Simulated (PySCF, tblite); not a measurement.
# C6H13BN2O: geometry, infrared bands and NMR shifts

Wanted: the infrared bands and NMR shifts of C6H13BN2O (`C=C(C)/C(C)=C/OB(N)N`), by calculation.

Programs: tblite 0.8.0 and PySCF 2.14.0, with density-fitted response routines of our own. Each step states its level of theory. These are calculated values for one molecule in the gas phase, unless marked as measured. Atoms count from 0, in the outputs and in this text.

### 1 The starting structure

23 atoms, charge 0, multiplicity 1; geometry from: force field or distance geometry start.

Bonds of the start (Å): C0–C1 1.36, C1–C2 1.49, C1–C3 1.49, C3–C4 1.52, C3–C5 1.34, C5–O6 1.39, O6–B7 1.49, B7–N8 1.52, B7–N9 1.53, C0–H10 1.08, C0–H11 1.07, C2–H12 1.12, C2–H13 1.11, C2–H14 1.12, C4–H15 1.11, C4–H16 1.11, C4–H17 1.10, C5–H18 1.09, N8–H19 1.04, N8–H20 1.05, N9–H21 1.04, N9–H22 1.05.

### 2 Relaxing the molecule with GFN2-xTB

Job settings and geometry (Å):

```
{"job": {"kind": "relax", "xc": "GFN2-xTB", "basis": "xTB"}, "charge": 0, "multiplicity": 1}
C      3.007100    -0.138800     1.197900
C      2.082600     0.239100     0.281700
C      2.353300     1.459000    -0.538100
C      0.802200    -0.502200     0.152400
C      0.778300    -2.008900     0.348800
C     -0.348200     0.154900    -0.055900
O     -1.558200    -0.524700    -0.148200
B     -2.864400     0.149400    -0.375800
N     -2.965300     1.653200    -0.542100
N     -4.138900    -0.696800    -0.457500
H      2.830100    -0.985100     1.850200
H      3.917900     0.414700     1.320100
H      1.999300     2.365700     0.020000
H      3.430100     1.565400    -0.776800
H      1.794600     1.406500    -1.504200
H      0.070000    -2.480400    -0.360200
H      1.783400    -2.439400     0.150700
H      0.470100    -2.258300     1.379300
H     -0.327800     1.237800    -0.140300
H     -2.352800     1.929600    -1.338500
H     -2.580700     2.099800     0.324800
H     -3.989300    -1.391100    -1.223700
H     -4.198300    -1.222400     0.445500
```

Run with:

```console
> OMP_NUM_THREADS=1 python probes_run.py task.json out
```

The driver reads the jobs from task.json and runs them one after another.

Standard output:

```text
step      E/eV     max force
  0    -832.56105    2.411
  1    -832.85720    1.686
  2    -833.04103    0.865
  3    -833.08160    0.621
  4    -833.10353    0.414
  5    -833.12167    0.329
  6    -833.13523    0.260
  7    -833.14429    0.210
  8    -833.14997    0.217
  9    -833.15423    0.147
 10    -833.15734    0.121
 11    -833.15947    0.125
 12    -833.16130    0.119
 13    -833.16352    0.137
 14    -833.16623    0.122
 15    -833.16859    0.094
 16    -833.17071    0.132
 17    -833.17302    0.175
 18    -833.17571    0.167
 19    -833.17836    0.131
 20    -833.18071    0.109
 21    -833.18310    0.169
 22    -833.18612    0.194
 23    -833.19014    0.158
 24    -833.19541    0.190
 25    -833.20304    0.257
 26    -833.21553    0.400
 27    -833.23578    0.625
 28    -833.27248    0.773
 29    -833.31443    1.395
 30    -833.27253    1.504
 31    -833.42333    0.885
 32    -833.45167    0.969
 33    -833.52476    0.779
 34    -833.54848    2.370
 35    -833.64778    1.252
 36    -833.72172    0.545
 37    -833.81154    0.939
 38    -833.85704    0.688
 39    -833.91926    0.637
 40    -833.96819    0.848
 41    -834.00092    0.669
 42    -834.00437    0.970
 43    -834.03413    0.401
 44    -834.05148    0.342
 45    -834.09384    0.356
 46    -834.13518    0.648
 47    -834.16772    0.550
 48    -834.20015    0.307
 49    -834.21258    0.580
 50    -834.22652    0.258
 51    -834.23621    0.254
 52    -834.24996    0.290
 53    -834.25709    0.248
 54    -834.26719    0.312
 55    -834.27241    0.235
 56    -834.27727    0.245
 57    -834.28492    0.287
 58    -834.29471    0.270
 59    -834.30088    0.172
 60    -834.30574    0.145
 61    -834.30972    0.219
 62    -834.31303    0.310
 63    -834.31711    0.169
 64    -834.32009    0.134
 65    -834.32211    0.123
 66    -834.32376    0.082
 67    -834.32516    0.070
 68    -834.32626    0.069
 69    -834.32708    0.060
 70    -834.32763    0.051
 71    -834.32803    0.046
 72    -834.32852    0.052
 73    -834.32923    0.086
 74    -834.33025    0.100
 75    -834.33138    0.074
 76    -834.33243    0.073
 77    -834.33337    0.071
 78    -834.33434    0.076
 79    -834.33528    0.065
 80    -834.33613    0.075
 81    -834.33696    0.074
 82    -834.33801    0.082
 83    -834.33939    0.110
 84    -834.34074    0.094
 85    -834.34207    0.088
 86    -834.34349    0.087
 87    -834.34498    0.094
 88    -834.34628    0.093
 89    -834.34720    0.089
 90    -834.34794    0.083
 91    -834.34878    0.100
 92    -834.34983    0.153
 93    -834.35096    0.083
 94    -834.35201    0.080
 95    -834.35300    0.076
 96    -834.35423    0.113
 97    -834.35583    0.133
 98    -834.35712    0.092
 99    -834.35781    0.056
100    -834.35816    0.037
101    -834.35846    0.054
102    -834.35878    0.057
103    -834.35901    0.039
104    -834.35921    0.033
105    -834.35942    0.027
106    -834.35965    0.035
107    -834.35990    0.037
108    -834.36018    0.036
109    -834.36052    0.040
110    -834.36088    0.047
111    -834.36117    0.040
112    -834.36138    0.035
113    -834.36158    0.035
114    -834.36182    0.040
115    -834.36212    0.042
116    -834.36243    0.039
117    -834.36275    0.034
118    -834.36310    0.034
119    -834.36355    0.041
120    -834.36406    0.048
121    -834.36453    0.036
122    -834.36484    0.037
123    -834.36510    0.033
124    -834.36533    0.028
125    -834.36560    0.029
126    -834.36585    0.036
127    -834.36608    0.036
128    -834.36630    0.035
129    -834.36652    0.034
130    -834.36677    0.030
131    -834.36704    0.030
132    -834.36728    0.029
133    -834.36747    0.028
134    -834.36759    0.028
135    -834.36772    0.024
136    -834.36786    0.025
137    -834.36801    0.032
138    -834.36814    0.031
139    -834.36827    0.025
140    -834.36836    0.019
141    -834.36843    0.018
142    -834.36850    0.015
143    -834.36855    0.014
144    -834.36861    0.015
145    -834.36867    0.019
146    -834.36875    0.023
147    -834.36885    0.022
148    -834.36895    0.020
149    -834.36905    0.018
150    -834.36916    0.021
151    -834.36929    0.026
152    -834.36943    0.024
153    -834.36958    0.026
154    -834.36972    0.028
155    -834.36987    0.029
156    -834.37004    0.028
157    -834.37023    0.029
158    -834.37041    0.031
159    -834.37057    0.032
160    -834.37072    0.025
161    -834.37090    0.027
162    -834.37105    0.024
163    -834.37121    0.030
164    -834.37133    0.027
165    -834.37144    0.020
166    -834.37154    0.016
167    -834.37161    0.013
168    -834.37165    0.013
169    -834.37168    0.013
170    -834.37171    0.012
171    -834.37174    0.012
172    -834.37177    0.011
173    -834.37179    0.010
```

Along the way: (not every step is listed)

| step | energy from step 0 (eV) | largest force (eV/Å) |
| --- | --- | --- |
| 0 | 0.0000 | 2.4115 |
| 1 | -0.2962 | 1.6864 |
| 2 | -0.4800 | 0.8647 |
| 3 | -0.5205 | 0.6207 |
| 4 | -0.5425 | 0.4142 |
| 5 | -0.5606 | 0.3288 |
| 6 | -0.5742 | 0.2597 |
| 7 | -0.5832 | 0.2102 |
| 8 | -0.5889 | 0.2169 |
| 24 | -0.6344 | 0.1902 |
| 40 | -1.4071 | 0.8485 |
| 56 | -1.7162 | 0.2449 |
| 72 | -1.7675 | 0.0524 |
| 88 | -1.7852 | 0.0926 |
| 104 | -1.7982 | 0.0331 |
| 120 | -1.8030 | 0.0478 |
| 136 | -1.8068 | 0.0255 |
| 152 | -1.8084 | 0.0244 |
| 168 | -1.8106 | 0.0135 |
| 169 | -1.8106 | 0.0131 |
| 170 | -1.8107 | 0.0124 |
| 171 | -1.8107 | 0.0117 |
| 172 | -1.8107 | 0.0108 |
| 173 | -1.8107 | 0.0099 |

Close pairs (by a distance rule), those that changed most:

| bond | before (Å) | after (Å) | change (Å) |
| --- | --- | --- | --- |
| B7–N9 | 1.532 | 1.409 | -0.123 |
| O6–B7 | 1.487 | 1.381 | -0.106 |
| B7–N8 | 1.516 | 1.413 | -0.103 |
| N8–H20 | 1.048 | 1.002 | -0.046 |
| N9–H22 | 1.047 | 1.002 | -0.045 |
| N9–H21 | 1.045 | 1.002 | -0.043 |
| C5–O6 | 1.391 | 1.350 | -0.041 |
| N8–H19 | 1.042 | 1.003 | -0.039 |

The end geometry stands in the next job.

### 3 Harmonic vibrations with GFN2-xTB

Job settings and geometry (Å):

```
{"job": {"kind": "ir", "xc": "GFN2-xTB", "basis": "xTB"}, "charge": 0, "multiplicity": 1}
C      3.244157    -0.414132     0.686918
C      2.140695     0.166325     0.211430
C      2.223569     1.556600    -0.358252
C      0.842748    -0.504113     0.222229
C      0.759960    -1.910016     0.750575
C     -0.270590     0.098366    -0.226837
O     -1.468193    -0.523060    -0.259193
B     -2.686282     0.110257    -0.410594
N     -2.860243     1.509223    -0.313348
N     -3.781456    -0.739765    -0.663297
H      3.251922    -1.402139     1.109043
H      4.193847     0.093879     0.669502
H      1.601499     2.244921     0.212097
H      3.249505     1.914567    -0.324077
H      1.888015     1.568566    -1.393821
H     -0.265449    -2.259809     0.676910
H      1.400660    -2.576019     0.174593
H      1.071458    -1.948273     1.793565
H     -0.254412     1.110332    -0.613364
H     -2.132215     2.143495    -0.043229
H     -3.758631     1.946912    -0.387405
H     -3.666270    -1.731339    -0.751609
H     -4.729045    -0.427793    -0.751758
```

Standard output:

```text
mode    cm-1     km/mol
  1      27.3      0.41
  2      46.3      0.07
  3      67.5      1.27
  4      89.0      0.30
  5     198.7      0.35
  6     211.4      0.31
  7     231.7      0.59
  8     235.0      1.70
  9     246.3      1.53
 10     254.6      1.65
 11     334.5      7.45
 12     357.3    353.27
 13     397.2      3.04
 14     406.4     10.75
 15     409.7     73.22
 16     416.8      4.76
 17     464.0     20.38
 18     478.9      9.92
 19     519.4     55.40
 20     529.8      2.56
 21     534.1      6.39
 22     694.2      1.31
 23     793.9      6.03
 24     799.4      4.87
 25     829.2      3.76
 26     845.0      3.33
 27     860.7     12.25
 28     868.0     27.18
 29     953.9      1.25
 30     997.2     10.34
 31    1031.2      2.81
 32    1036.6      3.80
 33    1047.5      1.98
 34    1143.7     23.83
 35    1187.6     68.17
 36    1263.0   1264.92
 37    1311.4     46.32
 38    1350.6     13.64
 39    1367.8    277.63
 40    1395.1      5.17
 41    1396.7      3.40
 42    1424.8      2.57
 43    1485.8      6.49
 44    1489.3      2.67
 45    1490.8      1.15
 46    1501.1      4.34
 47    1522.3    200.91
 48    1532.0    151.80
 49    1655.4    211.89
 50    1670.5      7.61
 51    3002.7     31.73
 52    3007.0     39.88
 53    3013.7     27.25
 54    3017.3     20.56
 55    3028.5     62.58
 56    3042.2     27.44
 57    3060.5     14.67
 58    3107.7     35.46
 59    3146.3     37.18
 60    3539.2      1.82
 61    3545.6      4.52
 62    3579.8      0.62
 63    3591.5      1.14
```

Which atoms move in the most intense modes:

| cm⁻¹ | km/mol | atoms |
| --- | --- | --- |
| 357 | 353.3 | H22 42 %, H19 30 % |
| 410 | 73.2 | H20 63 %, H21 12 %, H19 11 % |
| 1188 | 68.2 | C5 32 %, O6 26 %, B7 13 % |
| 1263 | 1264.9 | B7 52 %, O6 21 % |
| 1368 | 277.6 | B7 61 % |
| 1522 | 200.9 | H22 38 %, H21 38 %, N9 17 % |
| 1532 | 151.8 | H20 40 %, H19 40 %, N8 15 % |
| 1655 | 211.9 | C3 42 %, C5 35 %, C1 11 % |

### 4 Nuclear shieldings: PBE0/pcSseg-1

Same as in step 3 but for these lines:

```diff
@@ -1,2 +1,2 @@
-{"job": {"kind": "ir", "xc": "GFN2-xTB", "basis": "xTB"}, "charge": 0, "multiplicity": 1}
+{"job": {"kind": "nmr", "xc": "PBE0", "basis": "pcSseg-1"}, "charge": 0, "multiplicity": 1}
 C      3.244157    -0.414132     0.686918
```

Level: GIAO PBE0/pcSseg-1 NMR shielding, non-relativistic, gas phase.

Standard output:

```text
coarse grid: 18872 points
cycle   1  E = -445.3704862194  dE =  1.403e+00  |g| = 7.809e-01  |ddm| = 4.376e+00
cycle   2  E = -445.3091746801  dE =  6.131e-02  |g| = 9.826e-01  |ddm| = 1.378e+00
cycle   3  E = -445.5001696002  dE = -1.910e-01  |g| = 1.159e-01  |ddm| = 8.067e-01
cycle   4  E = -445.5025478993  dE = -2.378e-03  |g| = 4.152e-02  |ddm| = 1.236e-01
cycle   5  E = -445.5028682829  dE = -3.204e-04  |g| = 1.486e-02  |ddm| = 4.379e-02
cycle   6  E = -445.5029165145  dE = -4.823e-05  |g| = 3.814e-03  |ddm| = 1.360e-02
cycle   7  E = -445.5029195574  dE = -3.043e-06  |g| = 1.320e-03  |ddm| = 3.871e-03
final grid: 181488 points
cycle   8  E = -445.5658986906  dE = -6.937e-05  |g| = 1.274e-02  |ddm| = 5.050e-02
cycle   9  E = -445.5658772089  dE =  2.148e-05  |g| = 1.680e-02  |ddm| = 2.041e-02
cycle  10  E = -445.5659322690  dE = -5.506e-05  |g| = 2.348e-03  |ddm| = 1.188e-02
cycle  11  E = -445.5659333831  dE = -1.114e-06  |g| = 3.773e-04  |ddm| = 2.090e-03
cycle  12  E = -445.5659334034  dE = -2.028e-08  |g| = 2.274e-04  |ddm| = 5.028e-04
cycle  13  E = -445.5659334164  dE = -1.302e-08  |g| = 4.482e-05  |ddm| = 2.563e-04
cycle  14  E = -445.5659334168  dE = -4.405e-10  |g| = 1.570e-05  |ddm| = 5.284e-05
converged SCF energy = -445.5659334168

GIAO shielding tensors (ppm)
atom      isotropic    diamagn.    paramagn.     s11        s22        s33       span
  0 C       71.636     251.633    -179.997    -21.400     84.395    151.914    173.314
  1 C       38.555     259.337    -220.782    -77.238     30.665    162.238    239.476
  2 C      164.407     248.492     -84.085    150.456    157.393    185.370     34.914
  3 C       61.602     262.415    -200.813    -28.578     58.955    154.429    183.007
  4 C      174.378     248.634     -74.256    159.845    180.641    182.647     22.802
  5 C       42.007     259.056    -217.049    -43.807     62.938    106.888    150.695
  6 O      182.101     398.750    -216.649     97.925    130.502    317.875    219.950
  7 B       80.063     194.251    -114.188     57.518     85.696     96.974     39.456
  8 N      225.323     318.893     -93.570    198.327    220.704    256.938     58.611
  9 N      219.177     316.173     -96.996    189.542    204.546    263.442     73.900
 10 H       26.622      32.732      -6.110     23.874     24.628     31.363      7.488
 11 H       26.637      29.490      -2.852     24.668     24.860     30.384      5.717
 12 H       29.747      31.574      -1.827     25.386     29.167     34.688      9.303
 13 H       29.832      29.232       0.600     25.474     28.934     35.087      9.613
 14 H       29.701      31.065      -1.364     25.518     29.046     34.539      9.021
 15 H       28.717      32.581      -3.865     22.440     29.868     33.842     11.402
 16 H       30.193      31.234      -1.041     25.880     27.972     36.727     10.847
 17 H       30.155      31.664      -1.509     25.922     27.954     36.589     10.667
 18 H       24.917      38.130     -13.212     19.913     22.707     32.131     12.218
 19 H       29.935      34.782      -4.847     22.396     28.447     38.964     16.568
 20 H       30.092      30.006       0.086     23.400     27.332     39.543     16.142
 21 H       29.780      32.000      -2.220     23.012     27.459     38.870     15.858
 22 H       30.134      28.779       1.355     23.451     27.508     39.444     15.993
```

It took 98 s on 1 thread of Arm Neoverse N1, shared host; peak memory 1.1 GiB.

Shifts follow as δ = σ(reference) − σ, with reference shieldings (ppm) from runs at the same level and on the same kind of geometry: ¹H TMS 31.72, ¹³C TMS 186.9, ¹⁵N NH3 267.7, ¹⁷O H2O 336.1, ¹¹B BF3·OEt2 100.1. The references are single molecules in the gas phase, so shifts against H2O, NH3, PH3, H3PO4 or CFCl3 are not on the usual liquid scales and can be off by tens of ppm. Atoms listed in one row are averaged.

| atoms | environment | σ (ppm) | δ (ppm) | δ scaled to CDCl3 |
| --- | --- | --- | --- | --- |
| C1 | fully substituted alkene carbon | 38.6 | 148.4 | 142.9 |
| C5 | alkene carbon bearing oxygen | 42.0 | 144.9 | 139.5 |
| C3 | β carbon of an enol-ether or enamine type C=C | 61.6 | 125.3 | 120.4 |
| C0 | terminal =CH2 carbon | 71.6 | 115.3 | 110.6 |
| C2 | allylic methyl carbon | 164.4 | 22.5 | 20.1 |
| C4 | allylic methyl carbon | 174.4 | 12.5 | 10.3 |
| H18 | hydrogen on an alkene carbon bearing oxygen | 24.92 | 6.80 | 6.52 |
| H10 | hydrogen on a terminal =CH2 carbon | 26.62 | 5.10 | 4.91 |
| H11 | hydrogen on a terminal =CH2 carbon | 26.64 | 5.08 | 4.89 |
| H15, H16, H17 | hydrogen on an allylic methyl carbon | 29.69 | 2.03 | 2.02 |
| H12, H13, H14 | hydrogen on an allylic methyl carbon | 29.76 | 1.96 | 1.95 |
| H19, H20, H21, H22 | hydrogen on a nitrogen bonded to B | 29.99 | 1.73 | – |
| O6 | oxygen bonded to C, B | 182.1 | 154.0 | – |
| B7 | boron bonded to 2 N, O | 80.1 | 20.0 | – |
| N8, N9 | nitrogen bonded to B, 2 H | 222.2 | 45.5 | – |

The scaled column applies a straight-line fit of computed shieldings to shifts measured in CDCl3 (root-mean-square error 0.16 ppm for H, 1.9 ppm for C).

Charges from the same density, by scheme (e):

| atoms | Mulliken | IAO | Hirshfeld | ESP fit |
| --- | --- | --- | --- | --- |
| C0 | -0.08 | -0.35 | -0.12 | -0.55 |
| C1 | -0.39 | 0.03 | 0.01 | 0.23 |
| C2 | -0.15 | -0.43 | -0.12 | -0.51 |
| C3 | -0.36 | -0.04 | -0.03 | 0.02 |
| C4 | -0.14 | -0.43 | -0.13 | -0.38 |
| C5 | 0.26 | 0.04 | 0.03 | -0.12 |
| O6 | -0.49 | -0.37 | -0.15 | -0.26 |
| B7 | 0.56 | 0.44 | 0.22 | 0.85 |
| N8, N9 | -0.50 | -0.62 | -0.28 | -1.13 |

Mayer bond orders: C0–C1 1.96, C1–C2 1.08, C1–C3 1.04, C3–C4 1.10, C3–C5 1.80, C5–O6 0.95, O6–B7 1.02, B7–N8 1.18, B7–N9 1.21.

### 5 Summary of results

```
                                                               quantity                                       value
                              strongest single infrared mode (GFN2-xTB)                      1263 cm⁻¹, 1265 km/mol
                                           zero-point energy (GFN2-xTB)                              118.8 kcal/mol
                                 ¹³C shifts against TMS (PBE0/pcSseg-1)  148.4, 144.9, 125.3, 115.3, 22.5, 12.5 ppm
 ¹H shifts against TMS (PBE0/pcSseg-1, means over atoms taken as alike)      6.80, 5.10, 5.08, 2.03, 1.96, 1.73 ppm
                                 ¹⁷O shifts against H2O (PBE0/pcSseg-1)                                   154.0 ppm
                            ¹¹B shifts against BF3·OEt2 (PBE0/pcSseg-1)                                    20.0 ppm
¹⁵N shifts against NH3 (PBE0/pcSseg-1, means over atoms taken as alike)                                    45.5 ppm
```

In words: Relaxing lowered the energy by 1.811 eV in 173 steps; the close pair that moved most is B7–N9, from 1.532 to 1.409 Å. No mode is imaginary among the 63: a minimum at this level. The strongest single mode, at 1263 cm⁻¹, moves mainly B7. GFN2-xTB is a fitted tight-binding method: band positions and strengths are rough. Its intensities can rank the bands wrongly. At PBE0/pcSseg-1: The largest span, 239 ppm, is at C1, where the paramagnetic term is -221 ppm.
